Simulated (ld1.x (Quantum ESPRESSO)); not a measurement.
# A TM potential for Tb, from input to tests, part 2 of 2

Do these settings give a usable potential? It is generated, then checked for transferability, scattering, ghosts and hardness.

ld1.x (Quantum ESPRESSO) 7.5; PBE, scalar-relativistic. Step numbers count through all parts.

### 3 Transferability test

Contents of Tb.test.in:

```
 &input
   title='Tb', zed=65., rel=1, dft='PBE', iswitch=2,
   config='[Xe] 4f9 5d0 6s2 6p0'
 /
 &test
   file_pseudo='Tb.UPF', nconf=8,
   configts(1)='4f9 5d0 6s2 6p0',
   configts(2)='4f9 5d0 6s1 6p0',
   configts(3)='4f9 5d0 6s0 6p0',
   configts(4)='4f8 5d0 6s0 6p0',
   configts(5)='4f10 5d0 6s0 6p0',
   configts(6)='4f9 5d1 6s1 6p0',
   configts(7)='4f9 5d0.5 6s1.5 6p0',
   configts(8)='4f9 5d0 6s1 6p1'
 /
```

Launch:

```bash
$ ld1.x < Tb.test.in > Tb.test.out
```

Tb.test.out, the pseudopotential blocks, each with the warnings that came before it:

```text
     Warning: n=4, l=3 expected 0 nodes, found 1
     ---------------------- Testing the pseudopotential ----------------------

     Tb
     scalar relativistic calculation

     atomic number is 65.00   valence charge is 11.00
     dft =PBE   lsd =0 sic =0 latt =0  beta=0.20 tr2=1.0E-14
     mesh =1263 r(mesh) =  99.54529 xmin = -7.00 dx = 0.01250

     n l     nl             e AE (Ry)        e PS (Ry)    De AE-PS (Ry)
     4 3     4F   1( 9.00)       -0.22265       -0.22261       -0.00004
     3 2     5D   1( 0.00)       -0.09556       -0.09556       -0.00000
     1 0     6S   1( 2.00)       -0.27228       -0.27228        0.00000
     2 1     6P   1( 0.00)       -0.08613       -0.08613       -0.00000

     eps = 2.5E-15  iter = 28

     Etot =  -23417.890058 Ry,  -11708.945029 Ha, -318616.625721 eV
     Etotps =   -91.194849 Ry,     -45.597425 Ha,   -1240.769133 eV

     Ekin =     285.689236 Ry,     142.844618 Ha,    3887.000070 eV
     Encl =    -153.110123 Ry,     -76.555061 Ha,   -2083.169343 eV
     Ehrt =      93.261757 Ry,      46.630879 Ha,    1268.890847 eV
     Ecxc =     -15.757301 Ry,      -7.878650 Ha,    -214.388997 eV
     Epseu=    -301.278419 Ry,    -150.639209 Ha,   -4099.101711 eV

     ---------------------- End of pseudopotential test ----------------------

     ---------------------- Testing the pseudopotential ----------------------

     Tb
     scalar relativistic calculation

     atomic number is 65.00   valence charge is 11.00
     dft =PBE   lsd =0 sic =0 latt =0  beta=0.20 tr2=1.0E-14
     mesh =1263 r(mesh) =  99.54529 xmin = -7.00 dx = 0.01250

     n l     nl             e AE (Ry)        e PS (Ry)    De AE-PS (Ry)
     4 3     4F   1( 9.00)       -0.68946       -0.68538       -0.00408
     3 2     5D   1( 0.00)       -0.51132       -0.50776       -0.00356
     1 0     6S   1( 1.00)       -0.64230       -0.63744       -0.00486
     2 1     6P   1( 0.00)       -0.39677       -0.39516       -0.00161

     eps = 8.2E-15  iter = 38

     Etot =  -23417.437082 Ry,  -11708.718541 Ha, -318610.462666 eV
     Etotps =   -90.742920 Ry,     -45.371460 Ha,   -1234.620323 eV
     dEtot_ae =       0.452976 Ry
     dEtot_ps =       0.451929 Ry,   Delta E=       0.001047 Ry

     Ekin =     286.180178 Ry,     143.090089 Ha,    3893.679681 eV
     Encl =    -147.960408 Ry,     -73.980204 Ha,   -2013.103908 eV
     Ehrt =      88.473607 Ry,      44.236803 Ha,    1203.744744 eV
     Ecxc =     -15.499873 Ry,      -7.749937 Ha,    -210.886520 eV
     Epseu=    -301.936423 Ry,    -150.968212 Ha,   -4108.054320 eV

     ---------------------- End of pseudopotential test ----------------------

     ---------------------- Testing the pseudopotential ----------------------

     Tb
     scalar relativistic calculation

     atomic number is 65.00   valence charge is 11.00
     dft =PBE   lsd =0 sic =0 latt =0  beta=0.20 tr2=1.0E-14
     mesh =1263 r(mesh) =  99.54529 xmin = -7.00 dx = 0.01250

     n l     nl             e AE (Ry)        e PS (Ry)    De AE-PS (Ry)
     4 3     4F   1( 9.00)       -1.23653       -1.22381       -0.01271  !
     3 2     5D   1( 0.00)       -0.99868       -0.97247       -0.02621  !
     1 0     6S   1( 0.00)       -1.05344       -1.01277       -0.04067  !
     2 1     6P   1( 0.00)       -0.73916       -0.70882       -0.03034  !

     eps = 4.0E-16  iter =  9

     Etot =  -23416.590081 Ry,  -11708.295041 Ha, -318598.938634 eV
     Etotps =   -89.915847 Ry,     -44.957924 Ha,   -1223.367428 eV
     dEtot_ae =       1.299977 Ry
     dEtot_ps =       1.279002 Ry,   Delta E=       0.020975 Ry

     Ekin =     286.995372 Ry,     143.497686 Ha,    3904.770955 eV
     Encl =    -141.986867 Ry,     -70.993433 Ha,   -1931.829736 eV
     Ehrt =      83.375598 Ry,      41.687799 Ha,    1134.382802 eV
     Ecxc =     -15.277485 Ry,      -7.638742 Ha,    -207.860767 eV
     Epseu=    -303.022466 Ry,    -151.511233 Ha,   -4122.830682 eV

     ---------------------- End of pseudopotential test ----------------------

     ---------------------- Testing the pseudopotential ----------------------

     Tb
     scalar relativistic calculation

     atomic number is 65.00   valence charge is 11.00
     dft =PBE   lsd =0 sic =0 latt =0  beta=0.20 tr2=1.0E-14
     mesh =1263 r(mesh) =  99.54529 xmin = -7.00 dx = 0.01250

     n l     nl             e AE (Ry)        e PS (Ry)    De AE-PS (Ry)
     4 3     4F   1( 8.00)       -2.51531       -2.85155        0.33624  !
     3 2     5D   1( 0.00)       -1.82132       -1.82285        0.00153
     1 0     6S   1( 0.00)       -1.67715       -1.63736       -0.03979  !
     2 1     6P   1( 0.00)       -1.27135       -1.26155       -0.00979  !

     eps = 1.1E-15  iter =  9

     Etot =  -23414.730380 Ry,  -11707.365190 Ha, -318573.636102 eV
     Etotps =   -87.904301 Ry,     -43.952150 Ha,   -1195.998941 eV
     dEtot_ae =       3.159679 Ry
     dEtot_ps =       3.290548 Ry,   Delta E=      -0.130870 Ry

     Ekin =     267.253170 Ry,     133.626585 Ha,    3636.164622 eV
     Encl =    -128.634193 Ry,     -64.317097 Ha,   -1750.157359 eV
     Ehrt =      69.096213 Ry,      34.548107 Ha,     940.101872 eV
     Ecxc =     -13.723683 Ry,      -6.861842 Ha,    -186.720225 eV
     Epseu=    -281.895808 Ry,    -140.947904 Ha,   -3835.387851 eV

     ---------------------- End of pseudopotential test ----------------------

     BEWARE! Errors in PS-KS equations
     Warning: n=1, l=0 expected 0 nodes, found 2
     Warning: n=2, l=1 expected 0 nodes, found 3
     Warning: n=3, l=2 expected 0 nodes, found 3
     ---------------------- Testing the pseudopotential ----------------------

     Tb
     scalar relativistic calculation

     atomic number is 65.00   valence charge is 11.00
     dft =PBE   lsd =0 sic =0 latt =0  beta=0.20 tr2=1.0E-14
     mesh =1263 r(mesh) =  99.54529 xmin = -7.00 dx = 0.01250

     n l     nl             e AE (Ry)        e PS (Ry)    De AE-PS (Ry)
     4 3     4F   1(10.00)       -0.26556       -0.02390       -0.24166  !
     3 2     5D   1( 0.00)       -0.35798       -0.35798        0.00000
     1 0     6S   1( 0.00)       -0.54316       -0.54316        0.00000
     2 1     6P   1( 0.00)       -0.32901       -0.32901        0.00000

     eps = 1.8E-27  iter =  7

     Etot =  -23417.306725 Ry,  -11708.653362 Ha, -318608.689064 eV
     Etotps =    -0.239005 Ry,      -0.119503 Ha,      -3.251831 eV
     dEtot_ae =       0.583334 Ry
     dEtot_ps =      90.955844 Ry,   Delta E=     -90.372511 Ry

     Ekin =      -0.239005 Ry,      -0.119503 Ha,      -3.251831 eV
     Encl =       0.000000 Ry,       0.000000 Ha,       0.000000 eV
     Ehrt =       0.000000 Ry,       0.000000 Ha,       0.000000 eV
     Ecxc =       0.000000 Ry,       0.000000 Ha,       0.000000 eV

     ---------------------- End of pseudopotential test ----------------------

     ---------------------- Testing the pseudopotential ----------------------

     Tb
     scalar relativistic calculation

     atomic number is 65.00   valence charge is 11.00
     dft =PBE   lsd =0 sic =0 latt =0  beta=0.20 tr2=1.0E-14
     mesh =1263 r(mesh) =  99.54529 xmin = -7.00 dx = 0.01250

     n l     nl             e AE (Ry)        e PS (Ry)    De AE-PS (Ry)
     4 3     4F   1( 9.00)       -0.16516       -0.15130       -0.01386  !
     3 2     5D   1( 1.00)       -0.06939       -0.07058        0.00119
     1 0     6S   1( 1.00)       -0.25509       -0.25298       -0.00212
     2 1     6P   1( 0.00)       -0.08227       -0.08103       -0.00124

     eps = 6.8E-15  iter = 29

     Etot =  -23417.708250 Ry,  -11708.854125 Ha, -318614.152090 eV
     Etotps =   -91.014699 Ry,     -45.507349 Ha,   -1238.318060 eV
     dEtot_ae =       0.181809 Ry
     dEtot_ps =       0.180151 Ry,   Delta E=       0.001658 Ry

     Ekin =     285.566137 Ry,     142.783069 Ha,    3885.325227 eV
     Encl =    -153.657687 Ry,     -76.828843 Ha,   -2090.619334 eV
     Ehrt =      93.950751 Ry,      46.975375 Ha,    1278.265081 eV
     Ecxc =     -15.772512 Ry,      -7.886256 Ha,    -214.595952 eV
     Epseu=    -301.101388 Ry,    -150.550694 Ha,   -4096.693082 eV

     ---------------------- End of pseudopotential test ----------------------

     ---------------------- Testing the pseudopotential ----------------------

     Tb
     scalar relativistic calculation

     atomic number is 65.00   valence charge is 11.00
     dft =PBE   lsd =0 sic =0 latt =0  beta=0.20 tr2=1.0E-14
     mesh =1263 r(mesh) =  99.54529 xmin = -7.00 dx = 0.01250

     n l     nl             e AE (Ry)        e PS (Ry)    De AE-PS (Ry)
     4 3     4F   1( 9.00)       -0.18834       -0.18191       -0.00643  !
     3 2     5D   1( 0.50)       -0.07886       -0.08031        0.00145
     1 0     6S   1( 1.50)       -0.26123       -0.26074       -0.00048
     2 1     6P   1( 0.00)       -0.08257       -0.08221       -0.00036

     eps = 7.3E-15  iter = 21

     Etot =  -23417.800269 Ry,  -11708.900135 Ha, -318615.404078 eV
     Etotps =   -91.105474 Ry,     -45.552737 Ha,   -1239.553125 eV
     dEtot_ae =       0.089789 Ry
     dEtot_ps =       0.089375 Ry,   Delta E=       0.000414 Ry

     Ekin =     285.620838 Ry,     142.810419 Ha,    3886.069466 eV
     Encl =    -153.431041 Ry,     -76.715520 Ha,   -2087.535654 eV
     Ehrt =      93.655615 Ry,      46.827807 Ha,    1274.249554 eV
     Ecxc =     -15.765976 Ry,      -7.882988 Ha,    -214.507032 eV
     Epseu=    -301.184910 Ry,    -150.592455 Ha,   -4097.829459 eV

     ---------------------- End of pseudopotential test ----------------------

     ---------------------- Testing the pseudopotential ----------------------

     Tb
     scalar relativistic calculation

     atomic number is 65.00   valence charge is 11.00
     dft =PBE   lsd =0 sic =0 latt =0  beta=0.20 tr2=1.0E-14
     mesh =1263 r(mesh) =  99.54529 xmin = -7.00 dx = 0.01250

     n l     nl             e AE (Ry)        e PS (Ry)    De AE-PS (Ry)
     4 3     4F   1( 9.00)       -0.32500       -0.32149       -0.00351
     3 2     5D   1( 0.00)       -0.17041       -0.16721       -0.00320
     1 0     6S   1( 1.00)       -0.32952       -0.32681       -0.00270
     2 1     6P   1( 1.00)       -0.13148       -0.13175        0.00027

     eps = 9.0E-15  iter = 38

     Etot =  -23417.697965 Ry,  -11708.848982 Ha, -318614.012157 eV
     Etotps =   -91.003967 Ry,     -45.501983 Ha,   -1238.172042 eV
     dEtot_ae =       0.192093 Ry
     dEtot_ps =       0.190883 Ry,   Delta E=       0.001211 Ry

     Ekin =     286.120024 Ry,     143.060012 Ha,    3892.861238 eV
     Encl =    -151.958267 Ry,     -75.979133 Ha,   -2067.497546 eV
     Ehrt =      92.250671 Ry,      46.125336 Ha,    1255.134321 eV
     Ecxc =     -15.704382 Ry,      -7.852191 Ha,    -213.668998 eV
     Epseu=    -301.712013 Ry,    -150.856006 Ha,   -4105.001058 eV

     ---------------------- End of pseudopotential test ----------------------
```

1 test gave no usable energy difference (4f10 5d0 6s0 6p0).

Energies count from the reference configuration 4f9 5d0 6s2 6p0; the error is all-electron less pseudo. The frozen-core shift comes from a second all-electron run, not shown, with the core orbitals held at their reference shape; it is that run's ΔE less the relaxed one.

| valence configuration | charge | ΔE all-electron (eV) | error AE − PS (meV) | frozen-core shift (meV) |
| --- | --- | --- | --- | --- |
| 4f9 5d0 6s1 6p0 | +1 | 6.163 | +14 | +8.6 |
| 4f9 5d0 6s0 6p0 | +2 | 17.687 | +285 | +56 |
| 4f8 5d0 6s0 6p0 | +3 | 42.990 | -1781 | +1616 |
| 4f9 5d1 6s1 6p0 | 0 | 2.474 | +23 | +9.7 |
| 4f9 5d0.5 6s1.5 6p0 | 0 | 1.222 | +5.6 | +3.3 |
| 4f9 5d0 6s1 6p1 | 0 | 2.614 | +16 | +4.6 |

### 4 Does it scatter like the atom?

Taken from the files of the generation run. The phase is arctan(r·u′/u) with u = r·R, unwrapped, with energies in Ry. A pole is an energy at which the radial function vanishes at the test radius. The pseudo phase is shifted by a multiple of π to meet the all-electron one at the reference energy. Levels narrower than the energy grid can be missing from the poles. The last column is the largest difference on the grid between −1 and +1 Ry.

```tsv
channel	radius (bohr)	reference (Ry)	poles AE	poles PS	window around the reference with phases within 0.05 rad (Ry)	largest difference near zero (rad)
s	4.08	-0.27	0.45, 4.00	0.43, 2.93	below 1.1	0.022
p	4.08	-0.09	-1.81, 1.16, 4.95	1.01, 4.37	-1.7 to 1.2	0.032
d	4.08	-0.10	0.15, 2.55	0.15, 3.12	below 0.7	0.150
f	4.08	-0.22	-0.21, 1.83, 4.73	-0.21, 2.47	below 0.4	0.662
```

Phases (rad) along the scan:

```csv
E (Ry),f AE,f PS,d AE,d PS
-2.00,1.412,1.412,1.394,1.395
-1.52,1.393,1.394,1.367,1.367
-1.04,1.366,1.367,1.318,1.319
-0.56,1.321,1.324,1.194,1.196
-0.08,-1.875,-1.865,-0.873,-0.873
0.40,-2.110,-2.050,-1.759,-1.741
0.88,-3.541,-2.879,-2.216,-2.066
1.36,-4.522,-4.301,-4.138,-3.632
1.84,-4.714,-4.585,-4.559,-4.442
2.32,-4.841,-4.689,-4.677,-4.605
2.80,-5.125,-4.757,-4.747,-4.678
3.28,-7.223,-4.824,-4.817,-4.727
3.76,-7.692,-4.930,-4.937,-4.769
4.24,-7.796,-5.284,-5.509,-4.818
4.72,-7.853,-7.176,-7.446,-4.893
```

### 5 Cutoff and ghost test in a Bessel basis

A separate test, outside the generator: the pseudo-atom's Hamiltonian at the reference potential is diagonalised in spherical Bessel functions j_l(qr) that vanish at 20 bohr, with q² up to the cutoff.

All-electron valence levels (Ry): 6p -0.0861, 5d -0.0956, 4f -0.2226, 6s -0.2723. The lowest levels of each channel (Ry) by cutoff; the last column sums, over occupied levels, occupation times the distance from the level at 400 Ry. A positive value at high cutoff is not a bound level.

| cutoff (Ry) | p #1 | p #2 | d #1 | f #1 | s #1 | Σ f·Δε (mRy) |
| --- | --- | --- | --- | --- | --- | --- |
| 8 | -3.1774 | -0.0620 | -0.0750 | 0.0940 | -0.2718 | 2847.5 |
| 25 | -6.9499 | -0.0859 | -0.0955 | 0.0940 | -0.2723 | 2846.4 |
| 50 | -7.0203 | -0.0861 | -0.0955 | 0.0940 | -0.2723 | 2846.4 |
| 100 | -7.0219 | -0.0861 | -0.0955 | 0.0940 | -0.2723 | 2846.3 |
| 180 | -7.0221 | -0.0861 | -0.0955 | 0.0304 | -0.2723 | 2274.2 |
| 300 | -7.0221 | -0.0861 | -0.0955 | -0.2219 | -0.2723 | 3.2 |
| 400 | -7.0221 | -0.0861 | -0.0955 | -0.2223 | -0.2723 | 0.0 |

The sum stays within 10 mRy from 300 Ry and within 1 mRy only somewhere over 300 Ry. The sum leaves out empty levels, which can need more. Ghost test: ghost state, bound below the all-electron valence or empty levels of the same l: p at -95.5 eV.

### 6 What came out

The summary covers parts 1 to 2.

```
                                                quantity                                             value
               cutoffs for 10 and 1 mRy, occupied levels                            300 Ry and over 300 Ry
                                            bound ghosts                                    p at -95.54 eV
                            largest test error (AE − PS)  -1781 meV, for 4f8 5d0 6s0 6p0 (1 test unsolved)
largest phase difference near zero energy, channels read                                         0.662 rad
```

In words: A bound ghost (p) makes it unfit for use: electrons can fall into a state that the atom doesn't have. By total energies transferability is poor: the largest error is 1781 meV on 43.0 eV, for 4f8 5d0 6s0 6p0. Freezing the core accounts for most of it. Of the tests 1 gave no usable energy difference, which is a warning in itself. It counts as very hard, with 300 Ry needed at the looser tolerance. The tighter tolerance needs over 300 Ry, and converged work needs a cutoff nearer that. The slowest occupied level is 4f: taken alone it needs 300 Ry to come within 1 mRy, against 8 Ry for 6s. Near zero energy the largest phase difference among the channels read is 0.66 rad, in the f channel. These are tests on the free atom; a crystal test is still owed.

Run time: the run behind this took 4 s (wall time) on one thread of Arm Neoverse V1. The machine was shared with other jobs.
